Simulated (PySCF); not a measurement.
# Ways to converge the SCF of CaI

Do solver options change the result for CaI, or only the number of cycles?

Method: each script names its method and basis; program: PySCF 2.14.0.

3 further runs of the same task are left out: 1 for a known fault of the program, 2 that didn't finish.

### Step 1. The starting structure

CaI: 2 atoms, charge 0, spin multiplicity 2.

Bond lengths: Ca1–I2 2.427 Å.

### Step 2. The run that the others are compared with

Contents of input.py:

```python
from pyscf import gto, scf, mp

mol = gto.M(
    atom='Ca 0 0 0; I 0 0 2.427',
    basis='x2c-svpall',
    charge=0,
    spin=1,
    verbose=4,
)
mf = scf.UHF(mol)
mf = mf.sfx2c1e()
mf.kernel()
mp.MP2(mf).kernel()
mf.dip_moment()
print('orbital energies (hartree):', [e[max(0, n-3):n+3].round(4) for e, n in zip(mf.mo_energy, mol.nelec)])
```

Command:

```bash
OMP_NUM_THREADS=1 python input.py
```

The log of this run is left out.

Base result: E(SCF) = -7791.649514 Eh, 12 cycles, E(MP2) − E(SCF) = -0.23264 Eh, ⟨S²⟩ = 0.751, μ = 3.14 D (of the SCF density).

The bond length is a typed value, not an optimised one.

### Step 3. DIIS space off

Variant 1 changes DIIS space: default → off.

Edit input.py of step 2 so:

```diff
@@ -11,2 +11,3 @@
 mf = mf.sfx2c1e()
+mf.diis = False
 mf.kernel()
```

Command:

```bash
OMP_NUM_THREADS=1 python input.py
```

Standard output:

```text
PySCF version 2.14.0

[INPUT] verbose = 4
[INPUT] num. atoms = 2
[INPUT] num. electrons = 73
[INPUT] charge = 0
[INPUT] spin (= nelec alpha-beta = 2S) = 1
[INPUT] symmetry False subgroup None
[INPUT] Mole.unit = angstrom
[INPUT] Symbol           X                Y                Z      unit          X                Y                Z       unit  Magmom
[INPUT]  1 Ca     0.000000000000   0.000000000000   0.000000000000 AA    0.000000000000   0.000000000000   0.000000000000 Bohr   0.0
[INPUT]  2 I      0.000000000000   0.000000000000   2.427000000000 AA    0.000000000000   0.000000000000   4.586365304319 Bohr   0.0

nuclear repulsion = 231.119836660569
number of shells = 6
number of NR pGTOs = 166
number of NR cGTOs = 60
basis = x2c-svpall
ecp = {}

******** <class 'pyscf.x2c.sfx2c1e.sfX2C1eUHF'> ********
method = sfX2C1eUHF
initial guess = minao
damping factor = 0
level_shift factor = 0
DIIS disabled
SCF conv_tol = 1e-09
SCF conv_tol_grad = None
SCF max_cycles = 50
direct_scf = True
direct_scf_tol = 1e-13
number electrons alpha = 37  beta = 36

******** <class 'pyscf.x2c.sfx2c1e.SpinFreeX2CHelper'> ********
approx = 1e
xuncontract = 1
Set gradient conv threshold to 3.16228e-05
init E= -7791.87778120545
[... the frontier-level lines of each cycle are left out ...]

cycle= 1 E= -7791.61915420571  delta_E= 0.259  |g|= 0.145  |ddm|= 1.46
cycle= 2 E= -7791.64473624347  delta_E= -0.0256  |g|= 0.0571  |ddm|= 0.537
cycle= 3 E= -7791.64831561749  delta_E= -0.00358  |g|= 0.0218  |ddm|= 0.23
cycle= 4 E= -7791.64910402061  delta_E= -0.000788  |g|= 0.00942  |ddm|= 0.0884
cycle= 5 E= -7791.6493362738  delta_E= -0.000232  |g|= 0.00502  |ddm|= 0.0418
cycle= 6 E= -7791.64942686372  delta_E= -9.06e-05  |g|= 0.00305  |ddm|= 0.0233
cycle= 7 E= -7791.64946865594  delta_E= -4.18e-05  |g|= 0.0021  |ddm|= 0.0142
cycle= 8 E= -7791.649489701  delta_E= -2.1e-05  |g|= 0.00149  |ddm|= 0.00983
cycle= 9 E= -7791.64950074309  delta_E= -1.1e-05  |g|= 0.00109  |ddm|= 0.00687
cycle= 10 E= -7791.6495066514  delta_E= -5.91e-06  |g|= 0.000795  |ddm|= 0.00498
[... 5 lines of further cycles left out ...]
cycle= 16 E= -7791.64951346502  delta_E= -1.53e-07  |g|= 0.000129  |ddm|= 0.000783
cycle= 17 E= -7791.64951354853  delta_E= -8.35e-08  |g|= 9.52e-05  |ddm|= 0.000578
cycle= 18 E= -7791.64951359415  delta_E= -4.56e-08  |g|= 7.04e-05  |ddm|= 0.000427
cycle= 19 E= -7791.64951361905  delta_E= -2.49e-08  |g|= 5.21e-05  |ddm|= 0.000315
cycle= 20 E= -7791.64951363266  delta_E= -1.36e-08  |g|= 3.85e-05  |ddm|= 0.000233
cycle= 21 E= -7791.64951364009  delta_E= -7.43e-09  |g|= 2.85e-05  |ddm|= 0.000172
cycle= 22 E= -7791.64951364416  delta_E= -4.07e-09  |g|= 2.1e-05  |ddm|= 0.000127
cycle= 23 E= -7791.64951364638  delta_E= -2.22e-09  |g|= 1.56e-05  |ddm|= 9.4e-05
cycle= 24 E= -7791.64951364759  delta_E= -1.21e-09  |g|= 1.15e-05  |ddm|= 6.95e-05
cycle= 25 E= -7791.64951364825  delta_E= -6.62e-10  |g|= 8.5e-06  |ddm|= 5.14e-05
Extra cycle  E= -7791.64951364861  delta_E= -3.64e-10  |g|= 6.29e-06  |ddm|= 3.8e-05
converged SCF energy = -7791.64951364861  <S^2> = 0.75080251  2S+1 = 2.0008024

******** <class 'pyscf.mp.ump2.UMP2'> ********
nocc = (np.int64(37), np.int64(36)), nmo = (60, 60)
E(UMP2) = -7791.88215852557  E_corr = -0.232644876956257
E(SCS-UMP2) = -7791.86341041253  E_corr = -0.213896763920166
E_corr(same-spin) = -0.0753197174161633
E_corr(oppo-spin) = -0.157325159540093
Dipole moment(X, Y, Z, Debye):  0.00000, -0.00000, -3.13829
orbital energies (hartree): [array([-0.3631, -0.3631, -0.2044,  0.0657,  0.0657,  0.0716]), array([-0.3812, -0.363 , -0.363 ,  0.0068,  0.1161,  0.1205])]
```

It took 2.9 s on 1 thread of Arm Neoverse V1, shared host; peak memory 0.17 GiB.

Outcome: E(SCF) = -7791.649514 Eh (no change), 25 cycles, E(MP2) − E(SCF) = -0.23264 Eh, ⟨S²⟩ = 0.751, μ = 3.14 D (of the SCF density).

### Step 4. Convergence threshold 1e-11 hartree

Variant 2 changes convergence threshold: default → 1e-11 hartree.

Edit input.py of step 2 so:

```diff
@@ -11,2 +11,3 @@
 mf = mf.sfx2c1e()
+mf.conv_tol = 1e-11
 mf.kernel()
```

Command:

```bash
OMP_NUM_THREADS=1 python input.py
```

Standard output:

```text
[... 25 set-up lines left out, the same as in an earlier log ...]
DIIS = <class 'pyscf.scf.diis.CDIIS'>
diis_start_cycle = 1
diis_space = 8
diis_damp = 0
SCF conv_tol = 1e-11
[... 9 set-up lines left out, the same as in an earlier log ...]
Set gradient conv threshold to 3.16228e-06
init E= -7791.87778120545
[... the frontier-level lines of each cycle are left out ...]

cycle= 1 E= -7791.61915420571  delta_E= 0.259  |g|= 0.145  |ddm|= 1.46
cycle= 2 E= -7791.64473624347  delta_E= -0.0256  |g|= 0.0571  |ddm|= 0.537
cycle= 3 E= -7791.64808242242  delta_E= -0.00335  |g|= 0.0174  |ddm|= 0.182
cycle= 4 E= -7791.64919324678  delta_E= -0.00111  |g|= 0.00648  |ddm|= 0.128
cycle= 5 E= -7791.6494202122  delta_E= -0.000227  |g|= 0.00315  |ddm|= 0.051
cycle= 6 E= -7791.64948757332  delta_E= -6.74e-05  |g|= 0.00155  |ddm|= 0.027
cycle= 7 E= -7791.64951006065  delta_E= -2.25e-05  |g|= 0.000653  |ddm|= 0.0179
cycle= 8 E= -7791.64951341801  delta_E= -3.36e-06  |g|= 0.000202  |ddm|= 0.00756
cycle= 9 E= -7791.64951363231  delta_E= -2.14e-07  |g|= 6.46e-05  |ddm|= 0.00219
cycle= 10 E= -7791.64951364617  delta_E= -1.39e-08  |g|= 2.65e-05  |ddm|= 0.000427
cycle= 11 E= -7791.64951364884  delta_E= -2.67e-09  |g|= 7.78e-06  |ddm|= 0.000166
cycle= 12 E= -7791.64951364904  delta_E= -1.98e-10  |g|= 2.36e-06  |ddm|= 4.03e-05
cycle= 13 E= -7791.64951364904  delta_E= -4.55e-12  |g|= 7.53e-07  |ddm|= 1.26e-05
Extra cycle  E= -7791.64951364905  delta_E= -1.18e-11  |g|= 3.54e-07  |ddm|= 4.01e-06
converged SCF energy = -7791.64951364905  <S^2> = 0.7508023  2S+1 = 2.0008021

******** <class 'pyscf.mp.ump2.UMP2'> ********
nocc = (np.int64(37), np.int64(36)), nmo = (60, 60)
E(UMP2) = -7791.88215776469  E_corr = -0.232644115642082
E(SCS-UMP2) = -7791.86340981393  E_corr = -0.213896164874841
E_corr(same-spin) = -0.075319354494989
E_corr(oppo-spin) = -0.157324761147093
Dipole moment(X, Y, Z, Debye):  0.00000, -0.00000, -3.13778
orbital energies (hartree): [array([-0.3631, -0.3631, -0.2044,  0.0657,  0.0657,  0.0716]), array([-0.3812, -0.363 , -0.363 ,  0.0068,  0.1161,  0.1205])]
```

Run time: 2.6 s. Hardware: 1 thread of Arm Neoverse V1, shared host.

Outcome: E(SCF) = -7791.649514 Eh (no change), 13 cycles, E(MP2) − E(SCF) = -0.23264 Eh, ⟨S²⟩ = 0.751, μ = 3.14 D (of the SCF density).

### Step 5. Initial guess atom

Variant 3 changes initial guess: minao → atom.

Edit input.py of step 2 so:

```diff
@@ -11,2 +11,3 @@
 mf = mf.sfx2c1e()
+mf.init_guess = 'atom'
 mf.kernel()
```

Command:

```bash
OMP_NUM_THREADS=1 python input.py
```

Standard output:

```text
[... 22 set-up lines left out, the same as in an earlier log ...]
initial guess = atom
[... 17 set-up lines left out, the same as in an earlier log ...]
Spherically averaged atomic HF for {'Ca', 'I'}
[... 1 set-up line left out, the same as in an earlier log ...]
******** <class 'pyscf.scf.atom_hf.AtomSphAverageRHF'> ********
method = AtomSphAverageRHF
[... 12 set-up lines left out, the same as in an earlier log ...]
atom = Ca
[... 1 set-up line left out, the same as in an earlier log ...]
Initial guess from minao.
init E= -676.069389150021
cycle= 1 E= -676.083707180359  delta_E= -0.0143  |g|=    0  |ddm|= 0.347
cycle= 2 E= -676.083800627285  delta_E= -9.34e-05  |g|=    0  |ddm|= 0.103
cycle= 3 E= -676.083814371128  delta_E= -1.37e-05  |g|=    0  |ddm|= 0.0512
cycle= 4 E= -676.083814451469  delta_E= -8.03e-08  |g|=    0  |ddm|= 0.00381
cycle= 5 E= -676.083814451473  delta_E= -3.98e-12  |g|=    0  |ddm|= 2e-05
Extra cycle  E= -676.083814451473  delta_E= -1.14e-13  |g|=    0  |ddm|= 7.62e-07
Atomic HF for atom  Ca  converged. SCF energy = -676.083814451473

******** <class 'pyscf.scf.atom_hf.AtomSphAverageRHF'> ********
method = AtomSphAverageRHF
initial guess = minao
damping factor = 0
level_shift factor = 0
DIIS = <class 'pyscf.scf.diis.CDIIS'>
diis_start_cycle = 1
diis_space = 8
diis_damp = 0
SCF conv_tol = 1e-09
SCF conv_tol_grad = None
SCF max_cycles = 50
direct_scf = True
direct_scf_tol = 1e-13
atom = I
Set gradient conv threshold to 3.16228e-05
Initial guess from minao.
init E= -6723.83331705685
cycle= 1 E= -6724.3604970695  delta_E= -0.527  |g|=    0  |ddm|= 3.76
cycle= 2 E= -6724.37131745937  delta_E= -0.0108  |g|=    0  |ddm|= 0.374
cycle= 3 E= -6724.3720731636  delta_E= -0.000756  |g|=    0  |ddm|= 0.167
cycle= 4 E= -6724.37211439532  delta_E= -4.12e-05  |g|=    0  |ddm|= 0.0369
cycle= 5 E= -6724.37211448005  delta_E= -8.47e-08  |g|=    0  |ddm|= 0.00194
cycle= 6 E= -6724.37211448016  delta_E= -1.1e-10  |g|=    0  |ddm|= 5.47e-05
Extra cycle  E= -6724.37211448016  delta_E= 2.73e-12  |g|=    0  |ddm|= 2.09e-06
Atomic HF for atom  I  converged. SCF energy = -6724.37211448016

init E= -7791.08280276936
[... the frontier-level lines of each cycle are left out ...]

cycle= 1 E= -7791.59088492283  delta_E= -0.508  |g|= 0.28  |ddm|= 3.08
cycle= 2 E= -7791.64235293579  delta_E= -0.0515  |g|=  0.1  |ddm|= 0.709
cycle= 3 E= -7791.64828780001  delta_E= -0.00593  |g|= 0.0169  |ddm|= 0.278
cycle= 4 E= -7791.64917617148  delta_E= -0.000888  |g|= 0.0064  |ddm|= 0.114
cycle= 5 E= -7791.64941144632  delta_E= -0.000235  |g|= 0.0033  |ddm|= 0.0515
cycle= 6 E= -7791.64948370557  delta_E= -7.23e-05  |g|= 0.00166  |ddm|= 0.0268
cycle= 7 E= -7791.64950868859  delta_E= -2.5e-05  |g|= 0.000759  |ddm|= 0.0182
cycle= 8 E= -7791.64951348075  delta_E= -4.79e-06  |g|= 0.000174  |ddm|= 0.00995
cycle= 9 E= -7791.64951363603  delta_E= -1.55e-07  |g|= 5.82e-05  |ddm|= 0.00192
cycle= 10 E= -7791.64951364736  delta_E= -1.13e-08  |g|= 2.04e-05  |ddm|= 0.000512
cycle= 11 E= -7791.64951364887  delta_E= -1.52e-09  |g|= 6.92e-06  |ddm|= 0.000119
cycle= 12 E= -7791.64951364904  delta_E= -1.69e-10  |g|= 1.36e-06  |ddm|= 4.62e-05
Extra cycle  E= -7791.64951364905  delta_E= -5.46e-12  |g|= 6.76e-07  |ddm|= 7.06e-06
converged SCF energy = -7791.64951364905  <S^2> = 0.75080232  2S+1 = 2.0008022

******** <class 'pyscf.mp.ump2.UMP2'> ********
nocc = (np.int64(37), np.int64(36)), nmo = (60, 60)
E(UMP2) = -7791.88215775444  E_corr = -0.232644105396834
E(SCS-UMP2) = -7791.8634098034  E_corr = -0.213896154350574
E_corr(same-spin) = -0.0753193524526464
E_corr(oppo-spin) = -0.157324752944188
Dipole moment(X, Y, Z, Debye):  0.00000, -0.00000, -3.13778
orbital energies (hartree): [array([-0.3631, -0.3631, -0.2044,  0.0657,  0.0657,  0.0716]), array([-0.3812, -0.363 , -0.363 ,  0.0068,  0.1161,  0.1205])]
```

Run time: 3 s. Hardware: 1 thread of Arm Neoverse V1, shared host.

Result: E(SCF) = -7791.649514 Eh (no change), 12 cycles, E(MP2) − E(SCF) = -0.23264 Eh, ⟨S²⟩ = 0.751, μ = 3.14 D (of the SCF density).

### Step 6. Side by side

```csv
run,E(SCF) (hartree),from base (eV),cycles,"gap, α spin (eV)",SCF dipole (D),after the SCF
base,-7791.649514,0,12,7.35,3.14,MP2 correlation -6.331 eV
DIIS space off,-7791.649514,0.0000,25,7.35,3.14,MP2 correlation -6.331 eV
convergence threshold 1e-11 hartree,-7791.649514,0.0000,13,7.35,3.14,MP2 correlation -6.331 eV
initial guess atom,-7791.649514,0.0000,12,7.35,3.14,MP2 correlation -6.331 eV
```

Wall time on 1 thread of Arm Neoverse V1, shared host, start-up included: base 2.6 s; DIIS space off 2.9 s; convergence threshold 1e-11 hartree 2.6 s; initial guess atom 3 s.

Distance from each run's final energy (log10 hartree) by cycle:

```csv
run,cycle 1,cycle 2,cycle 3,cycle 5,cycle 8,cycle 12
base,-1.5,-2.3,-2.8,-4.0,-6.6,< -11
DIIS space off,-1.5,-2.3,-2.9,-3.8,-4.6,-5.7
convergence threshold 1e-11 hartree,-1.5,-2.3,-2.8,-4.0,-6.6,-11.0
initial guess atom,-1.2,-2.1,-2.9,-4.0,-6.8,-11.0
```

In words: No change of the SCF energy comes from DIIS space off or convergence threshold 1e-11 hartree or initial guess atom. The base needs 12 cycles and the run with DIIS space off needs 25.
